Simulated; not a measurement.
This script drives the Python package of the program (0.2.0).

`brh3osi.xyz`
```text
6

O    -1.29010   -0.10650   -0.09270
Si    0.24490    0.20560    0.28720
Br    1.43140   -0.90720   -1.19110
H    -1.40140   -0.62540   -0.87730
H     0.54470    1.64900    0.17420
H     0.51250   -0.27950    1.65360
```

The script, `brh3osi_bde.py`:
```python
"""Cost of removing each kind of hydrogen from BrH3OSi, fragments frozen."""

import dft as az


def energy(molecule, charge=0, unpaired=0):
    calc = molecule.calculation().basis(gaussian="def2-TZVP").functional("r2scan", dispersion="d4")
    if charge:
        calc = calc.charge(charge)
    if unpaired:
        calc = calc.spin("collinear", total=unpaired)
    report = calc.run().report
    if report["published_state_doubts"]:
        print("  doubts:", report["published_state_doubts"])
    return report["free_energy_ev"]

def without(molecule, index):
    rest = az.Crystal.molecule()
    for i, site in enumerate(molecule.cartesian_sites):
        if i != index:
            rest = rest.atom(site.symbol, site.position_ang)
    return rest


def main() -> None:
    geometry = az.Crystal.molecule_from_extxyz("brh3osi.xyz")

    whole = energy(geometry, 0)
    hydrogen = energy(az.Crystal.molecule().atom("H", (0, 0, 0)), 0, 1)
    print(f"E(molecule) = {whole:.5f} eV, E(H) = {hydrogen:.5f} eV")
    for index in [3, 5]:
        radical = energy(without(geometry, index), 0, 1)
        print(f"H{index}: homolysis {(radical + hydrogen - whole):.3f} eV")


if __name__ == "__main__":
    main()
```

It is started by `python brh3osi_bde.py`. How long does it take on 1 thread of Arm Neoverse V1, with other jobs on the host, and how much memory does it need?

It took about 95 s, with a peak of 0.35 GiB, for 4 runs of the engine.

`python brh3osi_bde.py` gives:
```text
E(molecule) = -80021.37988 eV, E(H) = -13.60370 eV
H3: homolysis 5.224 eV
H5: homolysis 3.989 eV
```

Total energies depend on the basis set; only differences at equal settings carry meaning. The geometry is a force-field or estimated start, not a minimum of this method, and the basis set is short of its limit. All parts are taken at fixed geometry, without zero-point energy. The spin-orbit lowering of heavy atoms is left out.
